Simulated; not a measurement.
# TaSnO3: the cost of one run

Computed with an electronic-structure code (DFT PBE, scalar-relativistic, plane waves, PAW, unless a step's input says otherwise).

1 further run of the same task is left out (set aside as unsound or not needed).

### Step 1. The structure to begin with

Symmetry: Pm-3m, No. 221, cubic system. The conventional cell has a = 4.068 Å, b = 4.068 Å, c = 4.068 Å, α = 90.00°, β = 90.00°, γ = 90.00°. Around Ta (site symmetry m-3m) lie 6 O at 2.03 Å. Sn (site symmetry m-3m) is surrounded by 12 O at 2.88 Å. O (site symmetry 4/mmm) is surrounded by 2 Ta at 2.03 Å and 4 Sn at 2.88 Å.

As a file:

```xyz
5
Lattice="4.0678 0.0000 0.0000 0.0000 4.0678 0.0000 0.0000 0.0000 4.0678" Properties=species:S:1:pos:R:3 pbc="T T T"
Ta    2.0339    2.0339    2.0339
Sn    0.0000    0.0000    0.0000
O     0.0000    2.0339    2.0339
O     2.0339    0.0000    2.0339
O     2.0339    2.0339    0.0000
```

It is the result of an earlier relaxation at this level (volume 13.46 Å³/atom; gap on the mesh: none (metal)).

### Step 2. Level of theory: r2SCAN

Contents of input.yaml:

```yaml
crystal:
  lattice:
    - [4.0678039349, 0.0, 0.0]
    - [0.0, 4.0678039349, 0.0]
    - [0.0, 0.0, 4.0678039349]
  atoms:
    - { symbol: Ta, position: [0.5, 0.5, 0.5] }
    - { symbol: Sn, position: [0.0, 0.0, 0.0] }
    - { symbol: O, position: [0.0, 0.5, 0.5] }
    - { symbol: O, position: [0.5, 0.0, 0.5] }
    - { symbol: O, position: [0.5, 0.5, 0.0] }
basis:
  ecutwfc: 500
kpoints:
  mp_grid: { grid: [10, 10, 10] }
  band_path:
    path:
      - [[0.0, 0.0, 0.0], [0.0, 0.5, 0.0], [0.5, 0.5, 0.0], [0.0, 0.0, 0.0], [0.5, 0.5, 0.5], [0.0, 0.5, 0.0]]
      - [[0.5, 0.5, 0.5], [0.5, 0.5, 0.0]]
    npoints: 14
hamiltonian:
  xc: r2scan
scf:
  occupations: { method: gaussian, width: 0.1 }
  n_extra_bands: 12
output:
  forces: true
  stress: true
  eigenvalues: true
  populations: true
  dos: { projected: true, de: 0.02, nscf_kmesh: { grid: [15, 15, 15] } }
  bader: true
  write_density: true
  write_potential: true
  elf: true
  volumetric_format: npy
```

On the command line:

```console
> dft run input.yaml --threads 1 --pin off --max-ram 2560MiB --backend cpu --events-out ev --progress --plain --runs-dir out
```

Q: Estimate wall time and peak memory on 1 thread of Arm Neoverse V2, shared host.

About 70 s, with a peak of 0.55 GiB.
